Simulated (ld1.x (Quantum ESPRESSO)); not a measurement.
# Pr: generating and testing a TM potential

Do these settings give a usable potential? It is generated, then checked for transferability, scattering, ghosts and hardness.

The numbers are computed with ld1.x (Quantum ESPRESSO) 7.5 (PBE, scalar-relativistic, spin-unpolarised reference atom).

### Step 1. Starting point

Typed settings, in words:

```
element                 : praseodymium (Pr, Z = 59)
type                    : norm-conserving Troullier–Martins (Kleinman–Bylander form)
frozen core             : [Xe]
valence charge          : 5
reference configuration : 4f3 5d0 6s1 6p0 (charge +1)
partial waves           : 6p (bound, empty): rc 3.30 bohr; 5d (bound, empty): rc 3.25 bohr; 4f (bound): rc 1.80 bohr; 6s (bound): rc 3.45 bohr
local potential         : the s channel
core correction         : a·sin(br)/r model core inside 1.80 bohr
```

The nodes and maxima of the atom's own shells, from an earlier all-electron run, set the scale for the radii.

All-electron outer shells of the reference configuration (PBE, scalar-relativistic, ld1.x):

```
shell  level (eV)  outermost node (bohr)  outermost maximum (bohr)
   5s      -44.88                   0.74                      1.35
   5p      -27.32                   0.79                      1.53
   6s       -8.08                   1.80                      3.61
   5d       -7.34                   0.90                      2.19
   4f       -7.03                      –                      0.69
   6p       -5.20                   2.14                      4.53
```

### Step 2. Generating the potential

Contents of Pr.in:

```
 &input
   title='Pr', zed=59., rel=1, dft='PBE', iswitch=3,
   config='[Xe] 4f3 5d0 6s1 6p0',
   nld=4, rlderiv=3.75, eminld=-3.0, emaxld=5.0, deld=0.02
 /
 &inputp
   pseudotype=2, tm=.true., lloc=0,
   nlcc=.true., rcore=1.80,
   file_pseudopw='Pr.UPF', file_wfcaegen='ae.wfc', file_wfcncgen='nc.wfc', file_beta='beta', file_chi='chi'
 /
4
6P  2  1   0.00   0.00  3.30  3.30  0.0
5D  3  2   0.00   0.00  3.25  3.25  0.0
4F  4  3   3.00   0.00  1.80  1.80  0.0
6S  1  0   1.00   0.00  3.45  3.45  0.0
 &test
   configts(1)='4f3 5d0 6s1 6p0'
 /
```

Run with:

```console
$ ld1.x < Pr.in > Pr.out
```

The output, Pr.out (without the banner and most projector matrices):

```text
     Program LD1 v.7.5
     --------------------------- All-electron run ----------------------------

     Pr
     scalar relativistic calculation

     atomic number is 59.00
     dft =PBE   lsd =0 sic =0 latt =0  beta=0.20 tr2=1.0E-14
     Exchange-correlation= PBE
                           (   1   4   3   4   0   0   0)
     mesh =1255 r(mesh) =  99.23220 a.u. xmin = -7.00 dx = 0.01250
     1 Ry =  13.60569312 eV, c = 137.03599908

     n l     nl                  e(Ry)          e(Ha)          e(eV)
     1 0     1S 1( 2.00)     -3073.9627     -1536.9813    -41823.3930
     2 0     2S 1( 2.00)      -494.8787      -247.4394     -6733.1678
     2 1     2P 1( 6.00)      -442.8266      -221.4133     -6024.9633
     3 0     3S 1( 2.00)      -107.0966       -53.5483     -1457.1238
     3 1     3P 1( 6.00)       -90.6129       -45.3065     -1232.8514
     4 0     4S 1( 2.00)       -21.6267       -10.8134      -294.2467
     4 1     4P 1( 6.00)       -16.2430        -8.1215      -220.9977
     3 2     3D 1(10.00)       -67.4819       -33.7410      -918.1386
     5 0     5S 1( 2.00)        -3.2989        -1.6495       -44.8839
     5 1     5P 1( 6.00)        -2.0079        -1.0039       -27.3184
     4 2     4D 1(10.00)        -8.5463        -4.2731      -116.2778
     4 3     4F 1( 3.00)        -0.5166        -0.2583        -7.0293
     5 2     5D 1( 0.00)        -0.5398        -0.2699        -7.3439
     6 0     6S 1( 1.00)        -0.5939        -0.2970        -8.0810
     6 1     6P 1( 0.00)        -0.3821        -0.1910        -5.1983

     final scf error:  1.0E-15 reached in  30 iterations

     Etot =  -18474.247966 Ry,   -9237.123983 Ha, -251354.948498 eV

     Ekin =   19622.193095 Ry,    9811.096548 Ha,  266973.537651 eV
     Encl =  -44797.223416 Ry,  -22398.611708 Ha, -609497.274556 eV
     Eh   =    7132.036834 Ry,    3566.018417 Ha,   97036.304499 eV
     Exc  =    -431.254479 Ry,    -215.627239 Ha,   -5867.516093 eV

     normalization and overlap integrals

     s(1S/1S) =  1.000000  <r> =   0.0241  <r2> =    0.0008  r(max) =   0.0153
     s(2S/2S) =  1.000000  <r> =   0.1031  <r2> =    0.0125  r(max) =   0.0872
     s(2P/2P) =  1.000000  <r> =   0.0905  <r2> =    0.0100  r(max) =   0.0705
     s(3S/3S) =  1.000000  <r> =   0.2723  <r2> =    0.0847  r(max) =   0.2491
     s(3P/3P) =  1.000000  <r> =   0.2704  <r2> =    0.0848  r(max) =   0.2429
     s(4S/4S) =  1.000000  <r> =   0.6225  <r2> =    0.4372  r(max) =   0.5755
     s(4P/4P) =  1.000000  <r> =   0.6595  <r2> =    0.4945  r(max) =   0.6050
     s(3D/3D) =  1.000000  <r> =   0.2475  <r2> =    0.0722  r(max) =   0.2014
     s(5S/5S) =  1.000000  <r> =   1.5074  <r2> =    2.5550  r(max) =   1.3464
     s(5P/5P) =  1.000000  <r> =   1.7621  <r2> =    3.5235  r(max) =   1.5257
     s(4D/4D) =  1.000000  <r> =   0.7274  <r2> =    0.6141  r(max) =   0.6360
     s(4F/4F) =  1.000000  <r> =   1.1747  <r2> =    1.9371  r(max) =   0.6942
     s(5D/5D) =  1.000000  <r> =   2.9022  <r2> =   10.0067  r(max) =   2.1923
     s(6S/6S) =  1.000000  <r> =   4.0806  <r2> =   18.6846  r(max) =   3.6145
     s(6P/6P) =  1.000000  <r> =   5.1533  <r2> =   29.7944  r(max) =   4.5266

     ------------------------ End of All-electron run ------------------------

     --------------------- Generating NC pseudopotential ---------------------

      Generating local pot.: lloc=0, matching radius rcloc =   3.4500

      Computing core charge for nlcc:

       r > 1.82 : true rho core
       r < 1.82 : rho core = a sin(br)/r    a=   4.70  b=   1.37

      Integrated core pseudo-charge :   9.50

      Wfc   6P  rcut= 3.312  Using Troullier-Martins method

      Wfc   5D  rcut= 3.230  Using Troullier-Martins method

      Wfc   4F  rcut= 1.818  Using Troullier-Martins method

     ------------------- End of pseudopotential generation -------------------

     [... the all-electron block is printed once more ...]


     Computing logarithmic derivative in   3.72934
     Computing logarithmic derivative in   3.72934
     Computing the partial wave expansion
       no projector for channel:   0
     R is outside the sphere for l=    1 j= 0.00
     R is outside the sphere for l=    2 j= 0.00
     R is outside the sphere for l=    3 j= 0.00

     ---------------------- Testing the pseudopotential ----------------------

     Pr
     scalar relativistic calculation

     atomic number is 59.00   valence charge is  5.00
     dft =PBE   lsd =0 sic =0 latt =0  beta=0.20 tr2=1.0E-14
     mesh =1255 r(mesh) =  99.23220 xmin = -7.00 dx = 0.01250

     n l     nl             e AE (Ry)        e PS (Ry)    De AE-PS (Ry)
     4 3     4F   1( 3.00)       -0.51664       -0.51664       -0.00000
     3 2     5D   1( 0.00)       -0.53977       -0.53977        0.00000
     1 0     6S   1( 1.00)       -0.59394       -0.59394        0.00000
     2 1     6P   1( 0.00)       -0.38207       -0.38207       -0.00000

     eps = 7.8E-16  iter =  9

     Etot =  -18474.247966 Ry,   -9237.123983 Ha, -251354.948498 eV
     Etotps =   -19.476214 Ry,      -9.738107 Ha,    -264.987389 eV

     Ekin =      48.634247 Ry,      24.317124 Ha,     661.702644 eV
     Encl =     -10.705125 Ry,      -5.352563 Ha,    -145.650648 eV
     Ehrt =       8.614678 Ry,       4.307339 Ha,     117.208664 eV
     Ecxc =     -13.986178 Ry,      -6.993089 Ha,    -190.291646 eV
     (Ecc =      -9.072186 Ry,      -4.536093 Ha,    -123.433382 eV)
     Epseu=     -52.033836 Ry,     -26.016918 Ha,    -707.956403 eV

     ---------------------- End of pseudopotential test ----------------------
```

Run time: 4 s. Hardware: 1 thread of Neoverse-V1, shared host. This counts the later configuration tests of the new file too.

Partial waves on a coarse radial grid (AE all-electron, PS pseudo):

```
r (bohr)    6p AE   6p PS   4f AE   4f PS
   0.173  -0.0866  0.0079  0.1760  0.0132
   0.345   0.0417  0.0297  0.5967  0.1626
   0.518   0.1380  0.0607  0.8582  0.5366
   0.690   0.0620  0.0941  0.9263  0.9234
   0.862  -0.0658  0.1233  0.8891  1.0690
   1.035  -0.1694  0.1439  0.8109  0.9777
   1.208  -0.2254  0.1541  0.7236  0.8075
   1.380  -0.2360  0.1559  0.6401  0.6646
   1.553  -0.2116  0.1529  0.5633  0.5662
   1.725  -0.1633  0.1490  0.4950  0.4951
   1.898  -0.1002  0.1476  0.4345  0.4345
   2.070  -0.0304  0.1513  0.3819  0.3819
   2.242   0.0412  0.1622  0.3362  0.3362
   2.415   0.1115  0.1820  0.2963  0.2963
   2.588   0.1776  0.2117  0.2617  0.2617
   2.760   0.2380  0.2503  0.2320  0.2320
   2.932   0.2922  0.2948  0.2061  0.2061
   3.105   0.3402  0.3404  0.1834  0.1834
   3.278   0.3816  0.3816  0.1636  0.1636
   3.450   0.4162  0.4162  0.1463  0.1463
   3.623   0.4449  0.4449  0.1310  0.1310
   3.795   0.4676  0.4676  0.1176  0.1176
   3.968   0.4849  0.4849  0.1056  0.1056
   4.140   0.4971  0.4971  0.0950  0.0950
   4.312   0.5045  0.5045  0.0855  0.0855
   4.485   0.5077  0.5077  0.0769  0.0769
```

### Step 3. Testing the new file in other configurations

Contents of Pr.test.in:

```
 &input
   title='Pr', zed=59., rel=1, dft='PBE', iswitch=2,
   config='[Xe] 4f3 5d0 6s1 6p0'
 /
 &test
   file_pseudo='Pr.UPF', nconf=8,
   configts(1)='4f3 5d0 6s1 6p0',
   configts(2)='4f3 5d0 6s2 6p0',
   configts(3)='4f3 5d0 6s0 6p0',
   configts(4)='4f2 5d0 6s0 6p0',
   configts(5)='4f3 5d1 6s1 6p0',
   configts(6)='4f3 5d0 6s1.5 6p0',
   configts(7)='4f3 5d0.5 6s1.5 6p0',
   configts(8)='4f3 5d1 6s0 6p0'
 /
```

Run with:

```console
$ ld1.x < Pr.test.in > Pr.test.out
```

Pr.test.out, the pseudopotential blocks, each with the warnings that came before it:

```text
     ---------------------- Testing the pseudopotential ----------------------

     Pr
     scalar relativistic calculation

     atomic number is 59.00   valence charge is  5.00
     dft =PBE   lsd =0 sic =0 latt =0  beta=0.20 tr2=1.0E-14
     mesh =1255 r(mesh) =  99.23220 xmin = -7.00 dx = 0.01250

     n l     nl             e AE (Ry)        e PS (Ry)    De AE-PS (Ry)
     4 3     4F   1( 3.00)       -0.51664       -0.51664       -0.00000
     3 2     5D   1( 0.00)       -0.53977       -0.53977        0.00000
     1 0     6S   1( 1.00)       -0.59394       -0.59394        0.00000
     2 1     6P   1( 0.00)       -0.38207       -0.38207       -0.00000

     eps = 8.5E-16  iter =  9

     Etot =  -18474.247966 Ry,   -9237.123983 Ha, -251354.948500 eV
     Etotps =   -19.476214 Ry,      -9.738107 Ha,    -264.987389 eV

     Ekin =      48.634247 Ry,      24.317124 Ha,     661.702642 eV
     Encl =     -10.705125 Ry,      -5.352563 Ha,    -145.650648 eV
     Ehrt =       8.614678 Ry,       4.307339 Ha,     117.208664 eV
     Ecxc =     -13.986178 Ry,      -6.993089 Ha,    -190.291646 eV
     (Ecc =      -9.072186 Ry,      -4.536093 Ha,    -123.433382 eV)
     Epseu=     -52.033836 Ry,     -26.016918 Ha,    -707.956401 eV

     ---------------------- End of pseudopotential test ----------------------

     ---------------------- Testing the pseudopotential ----------------------

     Pr
     [...]
     n l     nl             e AE (Ry)        e PS (Ry)    De AE-PS (Ry)
     4 3     4F   1( 3.00)       -0.09188       -0.09435        0.00247
     3 2     5D   1( 0.00)       -0.14869       -0.14837       -0.00032
     1 0     6S   1( 2.00)       -0.25442       -0.25415       -0.00027
     2 1     6P   1( 0.00)       -0.09148       -0.09203        0.00055

     eps = 6.0E-15  iter = 16

     Etot =  -18474.668431 Ry,   -9237.334216 Ha, -251360.669226 eV
     Etotps =   -19.896555 Ry,      -9.948277 Ha,    -270.706417 eV
     dEtot_ae =      -0.420466 Ry
     dEtot_ps =      -0.420341 Ry,   Delta E=      -0.000125 Ry

     [...]
     ---------------------- End of pseudopotential test ----------------------

     ---------------------- Testing the pseudopotential ----------------------

     Pr
     [...]
     n l     nl             e AE (Ry)        e PS (Ry)    De AE-PS (Ry)
     4 3     4F   1( 3.00)       -1.01718       -1.02461        0.00743  !
     3 2     5D   1( 0.00)       -0.99255       -0.99871        0.00616  !
     1 0     6S   1( 0.00)       -0.96939       -0.97477        0.00537  !
     2 1     6P   1( 0.00)       -0.69991       -0.70532        0.00541  !

     eps = 2.8E-15  iter =  9

     Etot =  -18473.466989 Ry,   -9236.733495 Ha, -251344.322773 eV
     Etotps =   -18.693312 Ry,      -9.346656 Ha,    -254.335466 eV
     dEtot_ae =       0.780977 Ry
     dEtot_ps =       0.782902 Ry,   Delta E=      -0.001925 Ry

     [...]
     ---------------------- End of pseudopotential test ----------------------

     Warning: n=4, l=3 expected 0 nodes, found 1
     ---------------------- Testing the pseudopotential ----------------------

     Pr
     [...]
     n l     nl             e AE (Ry)        e PS (Ry)    De AE-PS (Ry)
     4 3     4F   1( 2.00)       -2.18949       -2.41961        0.23012  !
     3 2     5D   1( 0.00)       -1.75753       -1.84634        0.08881  !
     1 0     6S   1( 0.00)       -1.54450       -1.58501        0.04051  !
     2 1     6P   1( 0.00)       -1.19746       -1.25899        0.06153  !

     eps = 3.0E-15  iter =  7

     Etot =  -18471.881003 Ry,   -9235.940502 Ha, -251322.744337 eV
     Etotps =   -16.988967 Ry,      -8.494483 Ha,    -231.146668 eV
     dEtot_ae =       2.366962 Ry
     dEtot_ps =       2.487247 Ry,   Delta E=      -0.120285 Ry

     [...]
     ---------------------- End of pseudopotential test ----------------------

     Warning: convergence not achieved
     Warning: n=1, l=0 expected 0 nodes, found 1
     Warning: n=2, l=1 expected 0 nodes, found 2
     Warning: n=3, l=2 expected 0 nodes, found 1
     ---------------------- Testing the pseudopotential ----------------------

     Pr
     [...]
     n l     nl             e AE (Ry)        e PS (Ry)    De AE-PS (Ry)
     4 3     4F   1( 3.00)       -0.01508       -0.00000       -0.01508  !
     3 2     5D   1( 1.00)       -0.10083       -0.00000       -0.10083  !
     1 0     6S   1( 1.00)       -0.22351       -0.00000       -0.22351  !
     2 1     6P   1( 0.00)       -0.07608       -0.07608        0.00000

     eps = 6.8E-02  iter =201

     Etot =  -18474.553620 Ry,   -9237.276810 Ha, -251359.107136 eV
     Etotps =    -9.594192 Ry,      -4.797096 Ha,    -130.535634 eV
     dEtot_ae =      -0.305654 Ry
     dEtot_ps =       9.882022 Ry,   Delta E=     -10.187676 Ry

     [...]
     ---------------------- End of pseudopotential test ----------------------

     BEWARE! Errors in PS-KS equations
     ---------------------- Testing the pseudopotential ----------------------

     Pr
     [...]
     n l     nl             e AE (Ry)        e PS (Ry)    De AE-PS (Ry)
     4 3     4F   1( 3.00)       -0.29370       -0.29424        0.00054
     3 2     5D   1( 0.00)       -0.33551       -0.33496       -0.00055
     1 0     6S   1( 1.50)       -0.41889       -0.41852       -0.00037
     2 1     6P   1( 0.00)       -0.23117       -0.23133        0.00016

     eps = 7.2E-15  iter = 10

     Etot =  -18474.500674 Ry,   -9237.250337 Ha, -251358.386777 eV
     Etotps =   -19.728891 Ry,      -9.864446 Ha,    -268.425241 eV
     dEtot_ae =      -0.252709 Ry
     dEtot_ps =      -0.252677 Ry,   Delta E=      -0.000031 Ry

     [...]
     ---------------------- End of pseudopotential test ----------------------

     ---------------------- Testing the pseudopotential ----------------------

     Pr
     [...]
     n l     nl             e AE (Ry)        e PS (Ry)    De AE-PS (Ry)
     4 3     4F   1( 3.00)       -0.04841       -0.03860       -0.00981  !
     3 2     5D   1( 0.50)       -0.12173       -0.11964       -0.00209
     1 0     6S   1( 1.50)       -0.23722       -0.23780        0.00058
     2 1     6P   1( 0.00)       -0.08256       -0.08399        0.00143

     eps = 9.8E-15  iter = 21

     Etot =  -18474.613027 Ry,   -9237.306514 Ha, -251359.915416 eV
     Etotps =   -19.840388 Ry,      -9.920194 Ha,    -269.942230 eV
     dEtot_ae =      -0.365062 Ry
     dEtot_ps =      -0.364174 Ry,   Delta E=      -0.000888 Ry

     [...]
     ---------------------- End of pseudopotential test ----------------------

     ---------------------- Testing the pseudopotential ----------------------

     Pr
     [...]
     n l     nl             e AE (Ry)        e PS (Ry)    De AE-PS (Ry)
     4 3     4F   1( 3.00)       -0.39044       -0.35616       -0.03428  !
     3 2     5D   1( 1.00)       -0.45271       -0.44584       -0.00688  !
     1 0     6S   1( 0.00)       -0.53419       -0.53501        0.00083
     2 1     6P   1( 0.00)       -0.33713       -0.33858        0.00145

     eps = 3.5E-16  iter = 17

     Etot =  -18474.179924 Ry,   -9237.089962 Ha, -251354.022751 eV
     Etotps =   -19.403770 Ry,      -9.701885 Ha,    -264.001735 eV
     dEtot_ae =       0.068041 Ry
     dEtot_ps =       0.072444 Ry,   Delta E=      -0.004403 Ry

     [...]
     ---------------------- End of pseudopotential test ----------------------
```


Excitation and ionisation energies from 4f3 5d0 6s1 6p0, with the error of the potential. A star marks tests that logged a warning.

```tsv
valence configuration	charge	ΔE all-electron (eV)	error AE − PS (meV)
4f3 5d0 6s2 6p0	0	-5.721	-1.7
4f3 5d0 6s0 6p0	+2	10.626	-26
4f2 5d0 6s0 6p0 *	+3	32.204	-1637
4f3 5d0.5 6s1.5 6p0	0	-4.967	-12
4f3 5d1 6s0 6p0	+1	0.926	-60
```

### Step 4. Scattering by logarithmic derivatives

Taken from the files of the generation run. The phase is arctan(r·u′/u) with u = r·R, unwrapped, with energies in Ry. A pole is an energy at which the radial function vanishes at the test radius. The pseudo phase is shifted by a multiple of π to meet the all-electron one at the reference energy. Levels narrower than the energy grid can be missing from the poles. The last column is the largest difference on the grid between −1 and +1 Ry.

| channel | radius (bohr) | reference (Ry) | poles AE | poles PS | window around the reference with phases within 0.05 rad (Ry) | largest difference near zero (rad) |
| --- | --- | --- | --- | --- | --- | --- |
| s | 3.73 | -0.59 | 0.66 | 0.52, 2.98 | below 0.9 | 0.047 |
| p | 3.73 | -0.38 | -1.96, 1.50 | 1.06 | -1.7 to -0.1 | 0.097 |
| d | 3.73 | -0.54 | -0.20, 3.06 | -0.18, 4.25 | below 0.4 | 0.204 |
| f | 3.73 | -0.52 | -0.49, 1.75 | -0.49, 3.19 | -0.5 to -0.2 | 1.381 |

Phases (rad) along the scan:

```csv
E (Ry),f AE,f PS,d AE,d PS
-3.00,1.416,1.417,1.400,1.401
-2.52,1.402,1.404,1.380,1.381
-2.04,1.384,1.387,1.350,1.352
-1.56,1.357,1.362,1.297,1.301
-1.08,1.313,1.323,1.158,1.165
-0.60,1.109,1.141,-0.507,-0.504
-0.12,-1.965,-1.899,-1.619,-1.605
0.36,-2.479,-2.100,-1.811,-1.767
0.84,-4.166,-2.785,-2.147,-1.943
1.32,-4.587,-4.082,-3.732,-2.460
1.80,-4.724,-4.465,-4.442,-3.930
2.28,-4.825,-4.598,-4.603,-4.415
2.76,-4.983,-4.668,-4.678,-4.560
3.24,-5.767,-4.717,-4.731,-4.631
3.72,-7.466,-4.757,-4.778,-4.676
4.20,-7.704,-4.800,-4.836,-4.710
4.68,-7.788,-4.857,-4.938,-4.739
```

### Step 5. Plane-wave convergence, by spherical Bessel functions

A separate test, outside the generator: the pseudo-atom's Hamiltonian at the reference potential is diagonalised in spherical Bessel functions j_l(qr) that vanish at 20 bohr, with q² up to the cutoff.

All-electron valence levels (Ry): 6p -0.3821, 5d -0.5398, 4f -0.5166, 6s -0.5939. The lowest levels of each channel (Ry) by cutoff; the last column sums, over occupied levels, occupation times the distance from the level at 400 Ry. A positive value at high cutoff is not a bound level.

```csv
cutoff (Ry),p #1,p #2,d #1,f #1,s #1,Σ f·Δε (mRy)
8,-7.4639,-0.3708,-0.5151,-0.0853,-0.5938,1294.4
18,-9.4141,-0.3817,-0.5397,-0.0853,-0.5939,1294.1
40,-9.5364,-0.3821,-0.5398,-0.0855,-0.5939,1293.4
60,-9.5389,-0.3821,-0.5398,-0.0892,-0.5939,1282.4
110,-9.5401,-0.3821,-0.5398,-0.5142,-0.5939,7.3
140,-9.5401,-0.3821,-0.5398,-0.5164,-0.5939,0.8
180,-9.5402,-0.3821,-0.5398,-0.5165,-0.5939,0.3
400,-9.5402,-0.3821,-0.5398,-0.5167,-0.5939,0.0
```

The sum stays within 10 mRy from 110 Ry and within 1 mRy from 140 Ry. The sum leaves out empty levels, which can need more. Ghost test: ghost state, bound below the all-electron valence or empty levels of the same l: p at -129.8 eV.

### Step 6. Summary of results

| quantity | value |
| --- | --- |
| cutoffs for 10 and 1 mRy, occupied levels | 110 Ry and 140 Ry |
| bound ghosts | p at -129.80 eV |
| largest test error (AE − PS) | -1637 meV, for 4f2 5d0 6s0 6p0 (one of 3 tests with a warning) (2 tests unsolved) |
| largest phase difference near zero energy, channels read | 1.381 rad |

A bound ghost (p) makes it unfit for use: electrons can fall into a state that the atom doesn't have. By total energies transferability is poor: the largest error is 1637 meV on 32.2 eV, for 4f2 5d0 6s0 6p0. Of the tests 2 gave no usable energy difference, which is a warning in itself. It counts as hard, with 110 Ry needed at the looser tolerance. The slowest occupied level is 4f: taken alone it needs 120 Ry to come within 1 mRy, against 8 Ry for 6s. Of the channels read, f scatters worst near zero energy, by up to 1.38 rad. All of this concerns the isolated atom, not yet a solid.
